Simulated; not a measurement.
**AgOs: a trial structure relaxed**

Where does AgOs go from the start given, caesium chloride type (Pm-3m, No. 221)?

Computed with an electronic-structure code (DFT PBE, scalar-relativistic, plane waves, PAW, unless a step's input says otherwise).

### 1 The system as given

Symmetry: Pm-3m, No. 221, cubic system. The conventional cell has a = 3.231 Å, b = 3.231 Å, c = 3.231 Å, α = 90.00°, β = 90.00°, γ = 90.00°. Around Ag (site symmetry m-3m) lie 8 Os at 2.80 Å. Around Os (site symmetry m-3m) lie 8 Ag at 2.80 Å.

Coordinates:

```cif
data_structure
_symmetry_space_group_name_H-M 'P 1'
_symmetry_Int_Tables_number 1
_cell_length_a 3.2314
_cell_length_b 3.2314
_cell_length_c 3.2314
_cell_angle_alpha 90.000
_cell_angle_beta 90.000
_cell_angle_gamma 90.000
_cell_volume 33.74
loop_
_atom_site_label
_atom_site_type_symbol
_atom_site_fract_x
_atom_site_fract_y
_atom_site_fract_z
_atom_site_occupancy
Ag1 Ag 0.00000 0.00000 0.00000 1
Os1 Os 0.50000 0.50000 0.50000 1
```

This is candidate A: caesium chloride type (Pm-3m, No. 221).

### 2 A first look at the start (candidate A)

Contents of input.yaml:

```yaml
crystal:
  lattice:
    - [3.2314374444, 0.0, 0.0]
    - [0.0, 3.2314374444, 0.0]
    - [0.0, 0.0, 3.2314374444]
  atoms:
    - { symbol: Ag, position: [0.0, 0.0, 0.0] }
    - { symbol: Os, position: [0.5, 0.5, 0.5] }
basis:
  ecutwfc: 420
kpoints:
  mp_grid: { grid: [6, 6, 6] }
hamiltonian:
  xc: pbe
scf:
  occupations: { method: gaussian, width: 0.1 }
  lower_state_search: "off"
output:
  forces: true
  stress: true
  eigenvalues: true
```

Command:

```bash
dft run input.yaml --threads 1 --pin off --max-ram 2560MiB --backend cpu --events-out ev --progress --plain --runs-dir out
```

The log of the run, shortened:

```text
Warning: RAYON_NUM_THREADS=1 ignored (pool sized by the plan → 1); use --threads N
[...]
Pseudopotentials: kind: paw
Pseudopotential: Ag, paw, valence charge 19, recommended cutoff 420 eV (normal), Ag.paw
Pseudopotential: Os, paw, valence charge 16, recommended cutoff 420 eV (normal), Os.paw
Functional definition: PBE
[...]
Crystal: 2 atoms, lattice volume = 33.743 Å³
Basis set: ecut = 420 eV, 691 PW (Γ), exchange–correlation on 48×48×48 points (8 copies of the dense FFT grid, shifted against one another)
Bands: 22, of which v1, the nominal top of the filled ones, is band 18 counted from 1 (17 counted from 0)
Symmetry: 48 space group operations
Space group: Pm-3m (ITA 221), of the structure as read, at distance tolerance 3.2e-5 Å
k-points: 20 of 216
[...]
SCF iter   1: F=—  HF=-18972.491831 eV  |F-HF|=—  |Δ(HF+E_count)|=         —  Δρ=5.85e-3  dr2=2.78e-3  ethr=1.77e-3  ⟨swp⟩=4.3  Hψ=1627  notcnv=0
[...]
SCF iter   6: F=-18972.492812 eV  HF=-18972.492812 eV  |F-HF|=4.29e-10  |Δ(HF+E_count)|=   1.98e-9  Δρ=2.63e-6  dr2=1.16e-9  ethr=2.38e-10  ⟨swp⟩=3.0  Hψ=1488  notcnv=0
[...]
SCF converged after 6 iterations
Free energy (F): -18972.492812 eV
[...]
E sigma→0 (E₀):  -18972.480048 eV
Entropy (-TS):   -0.025528 eV (-12.764 meV/atom)
Fermi energy:    18.976788 eV
[...]
--- Forces (eV/Å), atoms counted from 1 ---
  atom   1  Ag    -0.00000000    -0.00000000    -0.00000000
  atom   2  Os     0.00000000     0.00000000    -0.00000000
[...]
--- Stress (GPa, compression-positive) ---
      -12.653908       0.000000       0.000000
       -0.000000     -12.653908       0.000000
        0.000000       0.000000     -12.653908
  P = ⅓ Tr σ = -12.6539 GPa (-126.539 kbar)
--- Band table (eV; the first three rows and the last of 20) ---
  k-point 0: bands = ["-73.3335", "-66.8324", "-36.7713", "-36.7713", "-36.7713", "-26.1970", "-26.1970", "-26.1970", "10.5046", "12.7942", "12.7942", "14.3859", "14.3859", "14.3859", "17.4453", "17.4453", "19.5601", "19.5601", "19.5601", "26.1774", "26.1774", "26.1774"]
[...]
```

Run time: 1 s. Hardware: 1 thread of Arm Neoverse V1, shared host; peak memory 0.28 GiB.

From the probe: pressure -12.7 GPa, largest force 0.00 eV/Å, gap on this mesh none (metal). Stress or forces are large, so a loose relaxation on a coarse mesh comes first.

### 3 Rough relaxation on the coarse mesh (candidate A)

input.yaml: that of step 2 with these lines changed.

```diff
@@ -21 +21,6 @@
   eigenvalues: true
+relax:
+  adjacent_minimum: "off"
+  f_tol: 0.04
+  max_steps: 70
+  cell: { stress_tol: 0.4 }
```

Command:

```bash
dft run input.yaml --threads 1 --pin off --max-ram 2560MiB --backend cpu --events-out ev --progress --plain --runs-dir out
```

The log of the run:

```text
Warning: RAYON_NUM_THREADS=1 ignored (pool sized by the plan → 1); use --threads N
Engine: dft, aarch64-unknown-linux-gnu
[... 4 set-up lines as earlier in the session ...]
  parameter kappa = 0.804
  parameter beta = 0.06672455060314922
  exchange = pbe_x(kappa = kappa, mu = beta*pi^2/3)
  correlation = pbe_c(beta = beta)
Crystal: 2 atoms, lattice volume = 33.743 Å³
Basis set: ecut = 420 eV, 691 PW (Γ), exchange–correlation on 48×48×48 points (8 copies of the dense FFT grid, shifted against one another)
Bands: 22, of which v1, the nominal top of the filled ones, is band 18 counted from 1 (17 counted from 0)
[... 2 set-up lines as earlier in the session ...]
k-points: 20 of 216
Non-local potential: Ag, projectors of the file, l = 0: 3, l = 1: 2, l = 2: 2, l = 3: 1
Non-local potential: Os, projectors of the file, l = 0: 3, l = 1: 2, l = 2: 2, l = 3: 1
PAW form: soft (Blöchl's): semilocal exchange-correlation on the pseudo side does not see the compensation charge
PAW one-centre angular grid: Ag, 590 points (default); XC on 64 Gauss nodes
PAW one-centre angular grid: Os, 590 points (default); XC on 64 Gauss nodes
Initial density: superposition of atomic densities (neutral atoms: chi_scale 0, normalization atom), corrected by the library's trained network
Initial wavefunctions: pseudopotential atomic-orbital guess
Functional: x = pbe(κ = 0.804, μ = 0.2195149727645171), c = pbe(β = 0.06672455060314922)
SCF iter   1: F=—  HF=-18972.491831 eV  |F-HF|=—  |Δ(HF+E_count)|=         —  Δρ=5.85e-3  dr2=2.78e-3  ethr=1.77e-3  ⟨swp⟩=4.3  Hψ=1627  notcnv=0
preconditioner: auto → none  [metal: Δε(μ)=0.073 eV  Ē_g=8.439 eV  σ=0.100 eV  W_gap=0.39  n_scr=6 (ndim 8)  ℏωp=27.9 eV  f_vac=0.000  D(μ)=5.02/eV (n_scr^D=80)  sad-step TF]
SCF iter   2: F=—  HF=-18972.492701 eV  |F-HF|=—  |Δ(HF+E_count)|=   8.71e-4  Δρ=3.15e-3  dr2=9.23e-4  ethr=7.94e-6  ⟨swp⟩=2.3  Hψ=744  notcnv=0
SCF iter   3: F=—  HF=-18972.492819 eV  |F-HF|=—  |Δ(HF+E_count)|=   1.18e-4  Δρ=3.52e-4  dr2=2.83e-5  ethr=2.64e-6  ⟨swp⟩=1.2  Hψ=458  notcnv=0
SCF iter   4: F=—  HF=-18972.492812 eV  |F-HF|=—  |Δ(HF+E_count)|=   6.69e-6  Δρ=9.94e-5  dr2=1.86e-6  ethr=8.09e-8  ⟨swp⟩=2.1  Hψ=731  notcnv=0
iter 5 did not close the SCF: its close was put off for the readings that it lacked (scf_convergence_deferred on its scf_iter line)
SCF iter   5: F=-18972.492812 eV  HF=-18972.492812 eV  |F-HF|=3.60e-8  |Δ(HF+E_count)|=   3.51e-8  Δρ=2.17e-5  dr2=8.33e-8  ethr=5.31e-9  ⟨swp⟩=2.4  Hψ=600  notcnv=0
SCF iter   6: F=-18972.492812 eV  HF=-18972.492812 eV  |F-HF|=4.29e-10  |Δ(HF+E_count)|=   1.98e-9  Δρ=2.63e-6  dr2=1.16e-9  ethr=2.38e-10  ⟨swp⟩=3.0  Hψ=1488  notcnv=0
SCF 1 converged in 6 iterations: F = -18972.492812 eV  dr2 = 1.16e-9
relax step   1: F+E_penalty+E_count = -18972.49281204 eV  Δ(F+E_penalty+E_count) = +0.000e0 eV  max|allowed force component| = 2.104e-30 eV/Å  Δτ_max = 0.0000 Å  P = -12.654 GPa  Ω = 33.743 Å³  (6 SCF iters, dr2 threshold 1.00e-7 eV, accepted)
Crystal: 2 atoms, lattice volume = 29.045 Å³
Basis set: ecut = 420 eV, 587 PW (Γ), exchange–correlation on 48×48×48 points (8 copies of the dense FFT grid, shifted against one another)
Initial density: handed on by an earlier stage of this run
Initial wavefunctions: those handed on with the density
iter 1 solved again at ethr=6.75e-4 eV; its pass at ethr=3.10e-3 eV (dr2=2.36e-1 eV) is discarded
SCF iter   1: F=—  HF=-18972.527524 eV  |F-HF|=—  |Δ(HF+E_count)|=         —  Δρ=2.46e-2  dr2=2.37e-1  ethr=6.75e-4  ⟨swp⟩=1.0  Hψ=2230  notcnv=0
preconditioner: auto → none  [insulator: Δε(μ)=0.138 eV  Ē_g=9.731 eV  σ=0.100 eV  W_gap=0.62  n_scr=6 (ndim 8)  ℏωp=30.0 eV  f_vac=0.000  D(μ)=2.75/eV (n_scr^D=32)  ε∞_Penn≈10.5]
SCF iter   2: F=—  HF=-18972.477679 eV  |F-HF|=—  |Δ(HF+E_count)|=   4.98e-2  Δρ=6.12e-3  dr2=1.16e-2  ethr=6.75e-4  ⟨swp⟩=2.0  Hψ=688  notcnv=0
SCF iter   3: F=—  HF=-18972.474399 eV  |F-HF|=—  |Δ(HF+E_count)|=   3.28e-3  Δρ=1.97e-3  dr2=1.15e-3  ethr=3.30e-5  ⟨swp⟩=1.0  Hψ=592  notcnv=0
SCF iter   4: F=—  HF=-18972.474081 eV  |F-HF|=—  |Δ(HF+E_count)|=   3.18e-4  Δρ=2.06e-4  dr2=4.45e-6  ethr=3.30e-6  ⟨swp⟩=2.2  Hψ=656  notcnv=0
SCF iter   5: F=—  HF=-18972.474101 eV  |F-HF|=—  |Δ(HF+E_count)|=   2.00e-5  Δρ=3.24e-5  dr2=3.51e-7  ethr=1.27e-8  ⟨swp⟩=1.7  Hψ=621  notcnv=0
SCF iter   6: F=-18972.474101 eV  HF=-18972.474101 eV  |F-HF|=5.81e-9  |Δ(HF+E_count)|=   3.99e-8  Δρ=6.21e-6  dr2=9.48e-9  ethr=5.71e-10  ⟨swp⟩=5.0  Hψ=1380  notcnv=0
SCF 2 converged in 6 iterations: F = -18972.474101 eV  dr2 = 9.48e-9
relax step   2: F+E_penalty+E_count = -18972.47410135 eV  Δ(F+E_penalty+E_count) = +1.871e-2 eV  max|allowed force component| = 9.203e-31 eV/Å  Δτ_max = 0.0000 Å  P = +19.214 GPa  Ω = 29.045 Å³  energy of the carried Pulay correction = +1.912e-3 eV  (6 SCF iters, dr2 threshold 2.00e-7 eV, rejected (line search))
Crystal: 2 atoms, lattice volume = 31.707 Å³
Basis set: ecut = 420 eV, 619 PW (Γ), exchange–correlation on 48×48×48 points (8 copies of the dense FFT grid, shifted against one another)
iter 1 solved again at ethr=2.90e-4 eV; its pass at ethr=3.10e-3 eV (dr2=1.01e-1 eV) is discarded
SCF iter   1: F=—  HF=-18972.616935 eV  |F-HF|=—  |Δ(HF+E_count)|=         —  Δρ=1.48e-2  dr2=1.01e-1  ethr=2.90e-4  ⟨swp⟩=1.0  Hψ=2196  notcnv=0
preconditioner: auto → none  [metal: Δε(μ)=0.051 eV  Ē_g=9.116 eV  σ=0.100 eV  W_gap=0.28  n_scr=6 (ndim 8)  ℏωp=28.7 eV  f_vac=0.000  D(μ)=4.84/eV (n_scr^D=80)]
SCF iter   2: F=—  HF=-18972.595797 eV  |F-HF|=—  |Δ(HF+E_count)|=   2.11e-2  Δρ=3.70e-3  dr2=3.64e-3  ethr=2.90e-4  ⟨swp⟩=2.0  Hψ=674  notcnv=0
SCF iter   3: F=—  HF=-18972.594728 eV  |F-HF|=—  |Δ(HF+E_count)|=   1.07e-3  Δρ=1.28e-3  dr2=4.25e-4  ethr=1.04e-5  ⟨swp⟩=1.0  Hψ=512  notcnv=0
SCF iter   4: F=—  HF=-18972.594613 eV  |F-HF|=—  |Δ(HF+E_count)|=   1.14e-4  Δρ=1.96e-4  dr2=1.09e-5  ethr=1.21e-6  ⟨swp⟩=2.5  Hψ=768  notcnv=0
SCF iter   5: F=—  HF=-18972.594603 eV  |F-HF|=—  |Δ(HF+E_count)|=   1.05e-5  Δρ=2.24e-5  dr2=1.32e-7  ethr=3.11e-8  ⟨swp⟩=1.2  Hψ=455  notcnv=0
SCF iter   6: F=—  HF=-18972.594608 eV  |F-HF|=—  |Δ(HF+E_count)|=   5.14e-6  Δρ=1.98e-6  dr2=3.26e-10  ethr=3.66e-12  ⟨swp⟩=4.3  Hψ=1867  notcnv=0
SCF iter   7: F=-18972.594608 eV  HF=-18972.594608 eV  |F-HF|=2.91e-11  |Δ(HF+E_count)|=  3.42e-10  Δρ=4.54e-7  dr2=6.54e-11  ethr=1.00e-12  ⟨swp⟩=1.2  Hψ=1316  notcnv=0
SCF 3 converged in 7 iterations: F = -18972.594608 eV  dr2 = 6.54e-11
relax step   3: F+E_penalty+E_count = -18972.59460785 eV  Δ(F+E_penalty+E_count) = -1.018e-1 eV  max|allowed force component| = 3.780e-30 eV/Å  Δτ_max = 0.0000 Å  P = -2.538 GPa  Ω = 31.707 Å³  energy of the carried Pulay correction = +7.948e-4 eV  (7 SCF iters, accepted)
Crystal: 2 atoms, lattice volume = 31.311 Å³
iter 1 solved again at ethr=5.16e-6 eV; its pass at ethr=3.10e-3 eV (dr2=1.81e-3 eV) is discarded
SCF iter   1: F=—  HF=-18972.598415 eV  |F-HF|=—  |Δ(HF+E_count)|=         —  Δρ=2.11e-3  dr2=1.85e-3  ethr=5.16e-6  ⟨swp⟩=1.4  Hψ=2043  notcnv=0
preconditioner: auto → none  [metal: Δε(μ)=0.033 eV  Ē_g=9.116 eV  σ=0.100 eV  W_gap=0.18  n_scr=6 (ndim 8)  ℏωp=28.9 eV  f_vac=0.000  D(μ)=4.18/eV (n_scr^D=80)]
SCF iter   2: F=—  HF=-18972.598016 eV  |F-HF|=—  |Δ(HF+E_count)|=   3.98e-4  Δρ=5.03e-4  dr2=6.56e-5  ethr=5.16e-6  ⟨swp⟩=2.0  Hψ=530  notcnv=0
SCF iter   3: F=—  HF=-18972.597981 eV  |F-HF|=—  |Δ(HF+E_count)|=   3.54e-5  Δρ=1.76e-4  dr2=7.57e-6  ethr=1.87e-7  ⟨swp⟩=1.1  Hψ=441  notcnv=0
iter 4 did not close the SCF: its close was put off for the readings that it lacked (scf_convergence_deferred on its scf_iter line)
SCF iter   4: F=-18972.597979 eV  HF=-18972.597979 eV  |F-HF|=9.74e-8  |Δ(HF+E_count)|=   2.09e-6  Δρ=2.36e-5  dr2=1.58e-7  ethr=2.16e-8  ⟨swp⟩=2.3  Hψ=752  notcnv=0
iter 5 did not close the SCF: its close was put off for the readings that it lacked (scf_convergence_deferred on its scf_iter line)
SCF iter   5: F=-18972.597979 eV  HF=-18972.597979 eV  |F-HF|=8.77e-10  |Δ(HF+E_count)|=   9.84e-9  Δρ=2.23e-6  dr2=1.59e-9  ethr=4.52e-10  ⟨swp⟩=1.3  Hψ=449  notcnv=0
SCF iter   6: F=-18972.597979 eV  HF=-18972.597979 eV  |F-HF|=1.09e-11  |Δ(HF+E_count)|=  1.64e-10  Δρ=2.85e-7  dr2=1.77e-11  ethr=4.54e-12  ⟨swp⟩=1.0  Hψ=1190  notcnv=0
SCF 4 converged in 6 iterations: F = -18972.597979 eV  dr2 = 1.77e-11
relax step   4: F+E_penalty+E_count = -18972.59797880 eV  Δ(F+E_penalty+E_count) = -3.371e-3 eV  max|allowed force component| = 6.147e-30 eV/Å  Δτ_max = 0.0000 Å  P = -0.026 GPa  Ω = 31.311 Å³  energy of the carried Pulay correction = +9.552e-4 eV  (6 SCF iters, dr2 threshold 2.00e-7 eV, accepted)
Initial wavefunctions: pseudopotential atomic-orbital guess (no wavefunctions were taken with the density)
iter 1 solved again at ethr=1.30e-8 eV; its pass at ethr=3.10e-3 eV (dr2=4.55e-6 eV) is discarded
SCF iter   1: F=—  HF=-18972.596770 eV  |F-HF|=—  |Δ(HF+E_count)|=         —  Δρ=2.34e-4  dr2=2.88e-6  ethr=1.30e-8  ⟨swp⟩=3.0  Hψ=2836  notcnv=0
preconditioner: auto → none  [metal: Δε(μ)=0.036 eV  Ē_g=9.129 eV  σ=0.100 eV  W_gap=0.20  n_scr=6 (ndim 8)  ℏωp=28.9 eV  f_vac=0.000  D(μ)=4.24/eV (n_scr^D=80)]
SCF iter   2: F=—  HF=-18972.596752 eV  |F-HF|=—  |Δ(HF+E_count)|=   1.81e-5  Δρ=1.07e-4  dr2=5.80e-7  ethr=8.21e-9  ⟨swp⟩=3.0  Hψ=846  notcnv=0
SCF iter   3: F=—  HF=-18972.596752 eV  |F-HF|=—  |Δ(HF+E_count)|=   3.56e-7  Δρ=2.17e-5  dr2=3.66e-8  ethr=1.66e-9  ⟨swp⟩=2.5  Hψ=721  notcnv=0
SCF iter   4: F=—  HF=-18972.596752 eV  |F-HF|=—  |Δ(HF+E_count)|=   1.97e-8  Δρ=4.29e-6  dr2=3.11e-9  ethr=1.05e-10  ⟨swp⟩=2.0  Hψ=711  notcnv=0
iter 5 did not close the SCF: its close was put off for the readings that it lacked (scf_convergence_deferred on its scf_iter line)
SCF iter   5: F=-18972.596752 eV  HF=-18972.596752 eV  |F-HF|=3.64e-11  |Δ(HF+E_count)|=  9.53e-10  Δρ=3.65e-7  dr2=3.96e-11  ethr=8.89e-12  ⟨swp⟩=2.4  Hψ=580  notcnv=0
SCF iter   6: F=-18972.596752 eV  HF=-18972.596752 eV  |F-HF|=7.28e-12  |Δ(HF+E_count)|=  1.09e-11  Δρ=4.94e-8  dr2=9.84e-13  ethr=1.00e-12  ⟨swp⟩=2.0  Hψ=1281  notcnv=0
SCF 5 converged in 6 iterations: F = -18972.596752 eV  dr2 = 9.84e-13
relax step   5: F+E_penalty+E_count = -18972.59675243 eV  Δ(F+E_penalty+E_count) = +1.226e-3 eV  max|allowed force component| = 2.597e-30 eV/Å  Δτ_max = 0.0000 Å  P = +0.004 GPa  Ω = 31.311 Å³  stress off target by 3.96e-3 GPa  SCF on the basis re-selected at this cell (its energy is not comparable with the rows above)  (6 SCF iters)
basis re-selected at this cell: Δ(F+E_penalty+E_count) = +1.226e-3 eV, ΔP = +0.030 GPa vs the last step (what re-selecting the basis moved, of the pressure what is left beyond the Pulay correction that the steps carried, after the strain that the cell walked since its last selection, with what the two solves' SCF thresholds leave and, on support functions, any second-order correction that the steps lacked; it is no measure of the basis error at this ecutwfc). This SCF's stress stands 3.96e-3 GPa from its target on what of the cell is left free (relax.cell.stress_tol is 4.00e-1 GPa) and its largest allowed force component is 2.60e-30 eV/Å (relax.f_tol is 4.00e-2 eV/Å): within both
SCF converged after 6 iterations
Free energy (F): -18972.596752 eV
Harris-Foulkes:  -18972.596752 eV  (|F-HF|=7.28e-12)
Internal energy: -18972.575547 eV  (E = F + TS)
E sigma→0 (E₀):  -18972.586150 eV
Entropy (-TS):   -0.021206 eV (-10.603 meV/atom)
Fermi energy:    20.875432 eV
--- Per-component energies (eV) ---
  E_band       = -310.144109
  E_kinetic    = 1089.056504
  E_local      = -2983.886648  (includes V_loc(G=0)·N_el)
  E_nonlocal   = 74.700116
  E_hartree    = 1322.332408
  E_xc         = -451.306046
  E_vxc        = -518.614545  (∫ρ·V_xc dr)
  E_paw        = -12910.743254  (= ΣΔE_a)
  E_vpaw       = -616.064583  (= ΣTr[D̂ρ^β])
  E_aug_tail   = 0.000241  (compensation charges beyond the density's cutoff)
  E_ewald      = -5112.728869
  E_smearing   = -0.021206  (= −TS)
  E_closure    = 0.000000  (closes the sum)
  Σ components = -18972.596752   (vs F -18972.596752, Δ=0.00e0)
--- Forces (eV/Å), atoms counted from 1 ---
  atom   1  Ag    -0.00000000     0.00000000    -0.00000000
  atom   2  Os    -0.00000000     0.00000000    -0.00000000
  max |Σ_I F_I| component: 5.32e-30 eV/Å
--- Stress (GPa, compression-positive) ---
        0.003961       0.000000      -0.000000
        0.000000       0.003961      -0.000000
       -0.000000      -0.000000       0.003961
  P = ⅓ Tr σ = 0.0040 GPa (0.040 kbar)
--- Band table (eV; the first three rows and the last of 20) ---
  k-point 0: bands = ["-71.7047", "-65.0270", "-35.1415", "-35.1415", "-35.1415", "-24.3937", "-24.3937", "-24.3937", "11.8156", "14.1149", "14.1149", "15.9653", "15.9653", "15.9653", "19.2264", "19.2264", "21.5632", "21.5632", "21.5632", "28.3520", "28.3520", "28.3520"]
  k-point 1: bands = ["-71.7043", "-65.0262", "-35.1487", "-35.1406", "-35.1406", "-24.4236", "-24.3924", "-24.3924", "12.3579", "14.3207", "14.4173", "15.9367", "15.9367", "16.0718", "18.9123", "19.3708", "20.8154", "20.8154", "21.3795", "26.2242", "29.7593", "29.7593"]
  k-point 2: bands = ["-71.7034", "-65.0244", "-35.1631", "-35.1388", "-35.1388", "-24.4832", "-24.3897", "-24.3897", "13.7777", "14.8383", "15.0362", "15.8993", "15.8993", "16.3066", "18.1798", "19.4294", "19.6917", "19.6917", "20.9933", "23.4185", "32.8255", "32.8255"]
  k-point 19: bands = ["-71.7000", "-65.0161", "-35.1655", "-35.1655", "-35.1655", "-24.4911", "-24.4911", "-24.4911", "15.0841", "15.0841", "15.0841", "17.0415", "17.0415", "17.0415", "17.1133", "17.1133", "22.0798", "22.0798", "26.6137", "27.0978", "28.1742", "28.1742"]
--- Relaxed structure (4 steps of the walk, 3 accepted, 1 SCFs on fresh bases) ---
  F+E_penalty+E_count = -18972.59675243 eV   max|allowed force component| = 2.597e-30 eV/Å   (the final SCF, on the basis selected at the relaxed cell)
  cell:  # Å, volume = 31.3111 Å³
    - [3.151852737379314, 2.5679065925163143e-34, 1.6049416203226962e-34]
    - [-2.5679065925163143e-34, 3.151852737379314, -1.2839532962581572e-34]
    - [1.6049416203226962e-34, -1.2839532962581572e-34, 3.151852737379314]
  atoms:
    - { symbol: Ag, position: [-5.6464264180169656e-49, -8.469639627025448e-49, -7.058033022521207e-50] }
    - { symbol: Os, position: [0.5, 0.5, 0.5] }
```

Wall time 5.6 s (1 thread of Arm Neoverse V1, shared host); peak memory 0.3 GiB.

Relaxation path:

```csv
step,E - E(step 1) (eV/cell),largest force component (eV/Å),pressure (GPa),volume (Å³)
1,0.0000,0.0000,-12.65,33.74
2,0.0187,0.0000,19.21,29.04
3,-0.1018,0.0000,-2.54,31.71
4,-0.1052,0.0000,-0.03,31.31
5,-0.1039,0.0000,0.00,31.31
```

Step 1 is the start. Step 5 repeats the geometry before it on a plane-wave basis chosen anew for that cell, so its energy need not be comparable with the rows above. Step 2 was tried and not accepted.

|  | before | after | change |
| --- | --- | --- | --- |
| a (Å) | 3.231 | 3.152 | -2.5 % |
| b (Å) | 3.231 | 3.152 | -2.5 % |
| c (Å) | 3.231 | 3.152 | -2.5 % |
| volume (Å³/atom) | 16.87 | 15.66 | -7.2 % |
| shortest distance (Å) | 2.799 | 2.730 | -2.5 % |
| space group (0.01 Å) | Pm-3m | Pm-3m | same |

Forces and stress were held to the start's 48 operations: a distortion of lower symmetry was not tested.

### 4 The relaxation (candidate A)

Contents of input.yaml:

```yaml
crystal:
  lattice:
    - [3.1518527374, 0.0, 0.0]
    - [0.0, 3.1518527374, 0.0]
    - [0.0, 0.0, 3.1518527374]
  atoms:
    - { symbol: Ag, position: [0.0, 0.0, 0.0] }
    - { symbol: Os, position: [0.5, 0.5, 0.5] }
basis:
  ecutwfc: 420
kpoints:
  mp_grid: { grid: [18, 18, 18] }
hamiltonian:
  xc: pbe
scf:
  occupations: { method: gaussian, width: 0.1 }
output:
  forces: true
  stress: true
  eigenvalues: true
relax:
  adjacent_minimum: "off"
  f_tol: 0.01
  max_steps: 80
  cell: { stress_tol: 0.05 }
```

Command:

```bash
dft run input.yaml --threads 1 --pin off --max-ram 2560MiB --backend cpu --events-out ev --progress --plain --runs-dir out
```

The log of the run, shortened:

```text
Warning: RAYON_NUM_THREADS=1 ignored (pool sized by the plan → 1); use --threads N
[...]
[... 4 set-up lines as earlier in the session ...]
[...]
Crystal: 2 atoms, lattice volume = 31.311 Å³
Basis set: ecut = 420 eV, 619 PW (Γ), exchange–correlation on 48×48×48 points (8 copies of the dense FFT grid, shifted against one another)
Bands: 22, of which v1, the nominal top of the filled ones, is band 18 counted from 1 (17 counted from 0)
[... 2 set-up lines as earlier in the session ...]
k-points: 220 of 5832
[...]
SCF iter   1: F=—  HF=-18972.655592 eV  |F-HF|=—  |Δ(HF+E_count)|=         —  Δρ=6.79e-3  dr2=7.02e-3  ethr=1.77e-3  ⟨swp⟩=4.4  Hψ=17806  notcnv=0
[...]
  atom   1  Ag     0.00000000    -0.00000000    -0.00000000
  atom   2  Os     0.00000000    -0.00000000    -0.00000000
[...]
--- Stress (GPa, compression-positive) ---
       -0.000647      -0.000000      -0.000000
        0.000000      -0.000647      -0.000000
       -0.000000      -0.000000      -0.000647
  P = ⅓ Tr σ = -0.0006 GPa (-0.006 kbar)
--- Band table (eV; the first three rows and the last of 220) ---
[... band rows left out ...]
[...]
--- Relaxed structure (3 steps of the walk, 2 accepted, 1 SCFs on fresh bases) ---
  F+E_penalty+E_count = -18972.65563638 eV   max|allowed force component| = 1.946e-29 eV/Å   (the final SCF, on the basis selected at the relaxed cell)
  cell:  # Å, volume = 31.2578 Å³
    - [3.1500647825042134, -1.925929944387236e-34, 6.419766481290786e-35]
    - [-1.925929944387236e-34, 3.1500647825042134, 6.419766481290786e-35]
    - [6.419766481290786e-35, 6.419766481290786e-35, 3.1500647825042134]
  atoms:
    - { symbol: Ag, position: [4.052299612987804e-48, -2.3155997788501736e-48, 0.0] }
    - { symbol: Os, position: [0.49999999999999994, 0.49999999999999994, 0.49999999999999994] }
```

Run time: 33 s. Hardware: 1 thread of Arm Neoverse V1, shared host; peak memory 0.42 GiB.

Step by step:

| step | E - E(step 1) (eV/cell) | largest force component (eV/Å) | pressure (GPa) | volume (Å³) |
| --- | --- | --- | --- | --- |
| 1 | 0.0000 | 0.0000 | -0.37 | 31.31 |
| 2 | 0.0000 | 0.0000 | 0.56 | 31.18 |
| 3 | -0.0001 | 0.0000 | 0.00 | 31.26 |
| 4 | -0.0001 | 0.0000 | 0.00 | 31.26 |

Step 1 is the start. Step 4 repeats the geometry before it on a plane-wave basis chosen anew for that cell, so its energy need not be comparable with the rows above. Step 2 was tried and not accepted.

|  | before | after | change |
| --- | --- | --- | --- |
| a (Å) | 3.152 | 3.150 | -0.1 % |
| b (Å) | 3.152 | 3.150 | -0.1 % |
| c (Å) | 3.152 | 3.150 | -0.1 % |
| volume (Å³/atom) | 15.66 | 15.63 | -0.2 % |
| shortest distance (Å) | 2.730 | 2.728 | -0.1 % |
| space group (0.01 Å) | Pm-3m | Pm-3m | same |

The run keeps the 48 symmetry operations of the start, so it could not have lowered the symmetry.

(Continued in part 2 of 2.)
